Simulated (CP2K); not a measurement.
# singlet C2H5FNSi+: levels of theory compared

Wanted: a comparison of 6 runs (B3LYP/6-31G*, PBE/TZV2P-MOLOPT-PBE-GTH, PBE0/TZV2P-MOLOPT-PBE0-GTH, revPBE-D3(BJ)/TZV2P-MOLOPT-PBE-GTH, GFN2-xTB, PM6) of singlet C2H5FNSi+. 

The calculation is run with CP2K 2026.2.

3 further runs of the same task are left out: 1 that didn't finish, 2 set aside as unsound or not needed.

**1. The system as given**

C2H5FNSi+: 10 atoms, total charge +1, spin state singlet. SMILES of the parent species: `C=C[Si](N)F`. The coordinates come from a PBE0-D4/def2-TZVP relaxation. This is one conformer, not always the lowest. That shape belongs to the parent species and isn't relaxed for this state.

Bond lengths: C1–C2 1.333 Å, C2–Si3 1.847 Å, Si3–N4 1.701 Å, Si3–F5 1.613 Å, C1–H6 1.086 Å, C1–H7 1.086 Å, C2–H8 1.088 Å, N4–H9 1.005 Å, N4–H10 1.009 Å. Some angles: C1–C2–Si3 123.0°, C2–Si3–N4 109.0°, C2–Si3–F5 107.0°, N4–Si3–F5 114.5°, C1–C2–H8 118.8°, Si3–C2–H8 118.1°, C2–C1–H6 122.1°, C2–C1–H7 121.6°, Si3–N4–H9 122.4°, Si3–N4–H10 121.7°.

**2. A single-point energy at B3LYP/6-31G(d) (spherical functions) (run 1)**

The input, molecule.xyz:

```xyz
10

C     -0.738300     1.181200    -0.941900
C     -0.674200    -0.150400    -0.917000
Si     0.666000    -1.076600    -0.046200
N      1.160300    -0.187000     1.316700
F      0.086700    -2.544300     0.286300
H     -1.512500     1.711600    -1.489100
H     -0.013900     1.795400    -0.414600
H     -1.408300    -0.721500    -1.482200
H      2.016600    -0.382500     1.806100
H      0.500900     0.322900     1.884900
```

The input, qs.inp:

```
&GLOBAL
  PROJECT qs
  RUN_TYPE ENERGY
  PRINT_LEVEL MEDIUM
&END GLOBAL

&FORCE_EVAL
  METHOD QUICKSTEP
  &DFT
    BASIS_SET_FILE_NAME ./6_31gs.basis
    POTENTIAL_FILE_NAME POTENTIAL
    CHARGE 1
    MULTIPLICITY 1
    &QS
      METHOD GAPW
      EPS_DEFAULT 1.0E-10
    &END QS
    &MGRID
      CUTOFF 280
      REL_CUTOFF 50
      NGRIDS 4
    &END MGRID
    &POISSON
      PERIODIC NONE
      POISSON_SOLVER MULTIPOLE
    &END POISSON
    &SCF
      SCF_GUESS ATOMIC
      EPS_SCF 1.0E-07
      MAX_SCF 80
      ADDED_MOS 3
      &DIAGONALIZATION
        ALGORITHM STANDARD
      &END DIAGONALIZATION
      &MIXING
        METHOD DIRECT_P_MIXING
        ALPHA 0.4
      &END MIXING
    &END SCF
    &XC
      &XC_FUNCTIONAL
        &HYB_GGA_XC_B3LYP
        &END HYB_GGA_XC_B3LYP
      &END XC_FUNCTIONAL
      ! exact exchange
      &HF
        FRACTION 0.2
        &SCREENING
          EPS_SCHWARZ 1.0E-10
          SCREEN_ON_INITIAL_P F
        &END SCREENING
        &INTERACTION_POTENTIAL
          POTENTIAL_TYPE COULOMB
        &END INTERACTION_POTENTIAL
        &MEMORY
          MAX_MEMORY 1050
        &END MEMORY
      &END HF
    &END XC
    ! extra output
    &PRINT
      &MOMENTS
        PERIODIC F
        REFERENCE COM
        MAX_MOMENT 1
      &END MOMENTS
      &MO ON
        ENERGIES T
        OCCUPATION_NUMBERS T
        NDIGITS 6
        &EACH
          QS_SCF 0
        &END EACH
        ADD_LAST NUMERIC
      &END MO
      &LOWDIN ON
      &END LOWDIN
      &HIRSHFELD OFF
      &END HIRSHFELD
    &END PRINT
  &END DFT
  ! atoms, cell and kinds
  &SUBSYS
    ! vacuum box
    &CELL
      ABC [angstrom] 10.5 11.3 10.4
      PERIODIC NONE
    &END CELL
    &TOPOLOGY
      COORD_FILE_NAME molecule.xyz
      COORD_FILE_FORMAT XYZ
      &CENTER_COORDINATES
      &END CENTER_COORDINATES
    &END TOPOLOGY
    &KIND C
      BASIS_SET 6-31Gs
      POTENTIAL ALL
      LEBEDEV_GRID 194
      RADIAL_GRID 100
    &END KIND
    &KIND Si
      BASIS_SET 6-31Gs
      POTENTIAL ALL
      LEBEDEV_GRID 194
      RADIAL_GRID 100
    &END KIND
    &KIND N
      BASIS_SET 6-31Gs
      POTENTIAL ALL
      LEBEDEV_GRID 194
      RADIAL_GRID 100
    &END KIND
    &KIND F
      BASIS_SET 6-31Gs
      POTENTIAL ALL
      LEBEDEV_GRID 194
      RADIAL_GRID 100
    &END KIND
    &KIND H
      BASIS_SET 6-31Gs
      POTENTIAL ALL
      LEBEDEV_GRID 194
      RADIAL_GRID 100
    &END KIND
  &END SUBSYS
&END FORCE_EVAL
```

The run is started by

```console
$ OMP_NUM_THREADS=1 cp2k.psmp -i qs.inp -o qs.out
```

Output:

```text
CP2K| version string:                                       CP2K version 2026.2
[...]
 GLOBAL| Method name                                                        CP2K
[...]
 GLOBAL| Run type                                                         ENERGY
[...]
 DFT| Spin restricted Kohn-Sham (RKS) calculation                            RKS
 DFT| Multiplicity                                                             1
[...]
 DFT| Charge                                                                   1
[...]
 FUNCTIONAL| HYB_GGA_XC_B3LYP:
[...]
 QS| Method:                                                                GAPW
[...]
 QS| Density cutoff [a.u.]:                                                140.0
[...]
 QS| Relative density cutoff [a.u.]:                                        25.0
[...]
                             - Atoms:                                         10
[...]
                             - Spherical basis functions:                     84
[...]
 Number of electrons:                                                         46
[...]
     1 P_Mix/Diag. 0.40E+00    5.5     0.49895461      -517.3292528252 -5.17E+02
[...]
    19 DIIS/Diag.  0.47E-07    1.4     0.00000002      -523.0334851498 -1.59E-12
  *** SCF run converged in    19 steps ***
[...]
  Overlap energy of the core charge distribution:               0.00000802943538
  Self energy of the core charge distribution:               -343.30123670515974
  Core Hamiltonian energy:                                   -186.17251387318933
  Hartree energy:                                              97.23099883166546
  Exchange-correlation energy:                                -13.99922913965609
  Hartree-Fock Exchange energy:                                -9.78515227978135
[...]
  Dipole moment [Debye]
    X=  0.1598580E+01 Y=  0.2705216E+01 Z= -0.3442580E+00  Total=      3.1610386
 ENERGY| Total FORCE_EVAL ( QS ) energy [hartree]           -523.033485149750391
[...]
```

It took 31 s on 1 thread of Arm Neoverse V2, shared host; peak memory 0.7 GiB.

**3. The energy at PBE/TZV2P-MOLOPT-PBE-GTH (core potential) (run 2)**

The input, run.inp:

```
&GLOBAL
   PROJECT_NAME run
   RUN_TYPE ENERGY
   PRINT_LEVEL MEDIUM
&END GLOBAL

&FORCE_EVAL
   METHOD Quickstep
   &DFT
      BASIS_SET_FILE_NAME BASIS_MOLOPT_UZH
      POTENTIAL_FILE_NAME POTENTIAL_UZH
      CHARGE 1
      &QS
         METHOD GPW
         EPS_DEFAULT 1.0E-10
      &END QS
      &MGRID
         CUTOFF 400
         REL_CUTOFF 50
         NGRIDS 4
      &END MGRID
      &POISSON
         PERIODIC NONE
         POISSON_SOLVER MULTIPOLE
      &END POISSON
      &SCF
         SCF_GUESS ATOMIC
         EPS_SCF 1.0E-06
         MAX_SCF 150
         ADDED_MOS 5
         &DIAGONALIZATION
            ALGORITHM STANDARD
         &END DIAGONALIZATION
         &MIXING
            METHOD BROYDEN_MIXING
            ALPHA 0.3
            NBUFFER 8
         &END MIXING
      &END SCF
      &XC
         &XC_FUNCTIONAL PBE
         &END XC_FUNCTIONAL
      &END XC
      &PRINT
         &MOMENTS
            PERIODIC F
            REFERENCE COM
            MAX_MOMENT 1
         &END MOMENTS
         &MO ON
            ENERGIES T
            OCCUPATION_NUMBERS T
            NDIGITS 6
            &EACH
               QS_SCF 0
            &END EACH
            ADD_LAST NUMERIC
         &END MO
         &HIRSHFELD OFF
         &END HIRSHFELD
      &END PRINT
   &END DFT
   &SUBSYS
      &CELL
         ABC 10.5 11.3 10.4
         PERIODIC NONE
      &END CELL
      &COORD
         C     -0.738300     1.181200    -0.941900
         C     -0.674200    -0.150400    -0.917000
         Si     0.666000    -1.076600    -0.046200
         N      1.160300    -0.187000     1.316700
         F      0.086700    -2.544300     0.286300
         H     -1.512500     1.711600    -1.489100
         H     -0.013900     1.795400    -0.414600
         H     -1.408300    -0.721500    -1.482200
         H      2.016600    -0.382500     1.806100
         H      0.500900     0.322900     1.884900
      &END COORD
      &TOPOLOGY
         &CENTER_COORDINATES
         &END CENTER_COORDINATES
      &END TOPOLOGY
      &KIND C
         BASIS_SET TZV2P-MOLOPT-PBE-GTH-q4
         POTENTIAL GTH-PBE-q4
      &END KIND
      &KIND Si
         BASIS_SET TZV2P-MOLOPT-PBE-GTH-q4
         POTENTIAL GTH-PBE-q4
      &END KIND
      &KIND N
         BASIS_SET TZV2P-MOLOPT-PBE-GTH-q5
         POTENTIAL GTH-PBE-q5
      &END KIND
      &KIND F
         BASIS_SET TZV2P-MOLOPT-PBE-GTH-q7
         POTENTIAL GTH-PBE-q7
      &END KIND
      &KIND H
         BASIS_SET TZV2P-MOLOPT-PBE-GTH-q1
         POTENTIAL GTH-PBE-q1
      &END KIND
   &END SUBSYS
&END FORCE_EVAL
```

The run is started by

```console
$ OMP_NUM_THREADS=1 cp2k.psmp -i run.inp -o run.out
```

Output:

```text
CP2K| version string:                                       CP2K version 2026.2
[...]
 GLOBAL| Method name                                                        CP2K
[...]
 GLOBAL| Run type                                                         ENERGY
[...]
 DFT| Spin restricted Kohn-Sham (RKS) calculation                            RKS
 DFT| Multiplicity                                                             1
[...]
 DFT| Charge                                                                   1
[...]
 FUNCTIONAL| PBE:
 QS| Method:                                                                 GPW
[...]
 QS| Density cutoff [a.u.]:                                                200.0
[...]
 QS| Relative density cutoff [a.u.]:                                        25.0
[...]
                             - Atoms:                                         10
[...]
                             - Spherical basis functions:                    215
[...]
 Number of electrons:                                                         28
[...]
     1 NoMix/Diag. 0.30E+00    1.3     0.80166392       -51.2590199133 -5.13E+01
[...]
    24 Broy./Diag. 0.30E+00    1.7     0.00000068       -52.1964174076  1.17E-07
  *** SCF run converged in    24 steps ***
[...]
  Overlap energy of the core charge distribution:               0.00000218769997
  Self energy of the core charge distribution:               -133.15413707448607
  Core Hamiltonian energy:                                     38.20141302501681
  Hartree energy:                                              56.15170754579457
  Exchange-correlation energy:                                -13.39540309161583
  Total energy:                                               -52.19641740759054
[...]
  Dipole moment [Debye]
    X=  0.1443355E+01 Y=  0.2751670E+01 Z= -0.3876145E+00  Total=      3.1313264
 ENERGY| Total FORCE_EVAL ( QS ) energy [hartree]            -52.196417407590545
[...]
```

It took 39 s on 1 thread of Arm Neoverse V2, shared host; peak memory 1.6 GiB.

Runs 3 to 5 aren't shown in full; the table further down has their settings and results.

**4. The energy at PM6 (run 6)**

The input, calc.inp:

```
&GLOBAL
 PROJECT calc
 RUN_TYPE ENERGY
 PRINT_LEVEL MEDIUM
&END GLOBAL

&FORCE_EVAL
 METHOD QUICKSTEP
 &DFT
  CHARGE 1
  MULTIPLICITY 1
  &QS
   METHOD PM6
   EPS_DEFAULT 1.0E-10
   &SE
    &COULOMB
     CUTOFF [angstrom] 50
     RC_RANGE [angstrom] 0
    &END COULOMB
    &EXCHANGE
     CUTOFF [angstrom] 50
     RC_RANGE [angstrom] 0
    &END EXCHANGE
   &END SE
  &END QS
  &POISSON
   PERIODIC NONE
   POISSON_SOLVER ANALYTIC
  &END POISSON
  ! SCF settings
  &SCF
   SCF_GUESS ATOMIC
   EPS_SCF 1.0E-06
   MAX_SCF 100
   &DIAGONALIZATION
    ALGORITHM STANDARD
   &END DIAGONALIZATION
   &MIXING
    METHOD DIRECT_P_MIXING
    ALPHA 0.4
   &END MIXING
  &END SCF
  &PRINT
   &MOMENTS
    PERIODIC F
    REFERENCE COM
    MAX_MOMENT 1
   &END MOMENTS
   &MO ON
    ENERGIES T
    OCCUPATION_NUMBERS T
    NDIGITS 6
    &EACH
     QS_SCF 0
    &END EACH
    ADD_LAST NUMERIC
   &END MO
   &HIRSHFELD OFF
   &END HIRSHFELD
  &END PRINT
 &END DFT
 ! structure
 &SUBSYS
  &CELL
   ABC [angstrom] 13.5 14.3 13.4
   PERIODIC NONE
  &END CELL
  &COORD
   SCALED T
   C    0.42664074   0.60878671   0.41494030
   C    0.43138889   0.51566783   0.41679851
   Si   0.53066296   0.45089860   0.48178358
   N    0.56727778   0.51310839   0.58349254
   F    0.48775185   0.34826224   0.50659701
   H    0.36929259   0.64587762   0.37410448
   H    0.48030000   0.65173776   0.45429104
   H    0.37701111   0.47573077   0.37461940
   H    0.63070741   0.49943706   0.62001493
   H    0.51843333   0.54876573   0.62589552
  &END COORD
 &END SUBSYS
&END FORCE_EVAL
```

The run is started by

```console
$ OMP_NUM_THREADS=1 cp2k.psmp calc.inp > calc.out
```

Output:

```text
CP2K| version string:                                       CP2K version 2026.2
[...]
 GLOBAL| Method name                                                        CP2K
[...]
 GLOBAL| Run type                                                         ENERGY
[...]
                             - Atoms:                                         10
[...]
                             - Spherical basis functions:                     30
[...]
 Number of electrons:                                                         28
[...]
     1 P_Mix/Diag. 0.40E+00    0.0     0.73170136       -30.8122673428 -3.08E+01
[...]
    17 DIIS/Diag.  0.23E-06    0.0     0.00000028       -37.8590905463 -2.17E-11
  *** SCF run converged in    17 steps ***
  Core-core repulsion energy [eV]:                           1857.73294878591423
  Core Hamiltonian energy [eV]:                             -1684.43211687924349
  Two-electron integral energy [eV]:                        -2406.99815444183423
  Electronic energy [eV]:                                   -2887.93119410016061
  Total energy [eV]:                                        -1030.19824531424638
  Atomic reference energy [eV]:                              1034.71253641414296
  Heat of formation [kcal/mol]:                               104.10203408426769
[...]
 SE_DIPOLE| Moment [Debye]         -3.40719979      -1.79410675       0.48134188
 SE_DIPOLE| Derivative [a.u.]       0.00000000       0.00000000       0.00000000
 ENERGY| Total FORCE_EVAL ( QS ) energy [hartree]            -37.859090546254265
[...]
```

Wall time 0.22 s (1 thread of Arm Neoverse V2, shared host).

**5. Overview of the runs**

```csv
run,level,core potential,scheme,energy (Eh),HOMO energy (eV),LUMO energy (eV),HOMO–LUMO gap (eV),wall time
1,B3LYP/6-31G* (spherical functions),none,GAPW,-523.033485,-13.25,-9.95,3.29,31 s
2,PBE/TZV2P-MOLOPT-PBE-GTH (core potential),GTH-PBE,GPW,-52.196417,-12.34,-10.63,1.72,39 s
3,PBE0/TZV2P-MOLOPT-PBE0-GTH (core potential),GTH-PBE0,GPW,-52.146851,-13.72,-9.89,3.83,51 s
4,revPBE-D3(BJ)/TZV2P-MOLOPT-PBE-GTH (core potential),GTH-PBE,GPW,-52.286271,-12.28,-10.59,1.70,40 s
5,GFN2-xTB,–,–,-15.769431,-16.82,-14.38,2.44,0.24 s
6,PM6,–,–,-37.859091,-15.24,–,–,0.22 s
```

**6. Results**

| quantity | value |
| --- | --- |
| run 6: total energy | -37.85909 Eh |
| run 6: HOMO energy | -15.24 eV |
| run 6: heat of formation | 104.1 kcal/mol |

In words: Over runs 1, 2, 3, 4, 5 the HOMO–LUMO gap runs from 1.70 eV (revPBE-D3(BJ)/TZV2P-MOLOPT-PBE-GTH) to 3.83 eV (PBE0/TZV2P-MOLOPT-PBE0-GTH). The two ends differ in method and basis. Totals of different functionals can't be ranked against each other. Some runs of one species differ in core potentials or relativity; totals across that change don't compare. Force-field and semi-empirical energies have zeros of their own, so their totals don't compare. All runs together took 2.7 min, the longest 51 s.
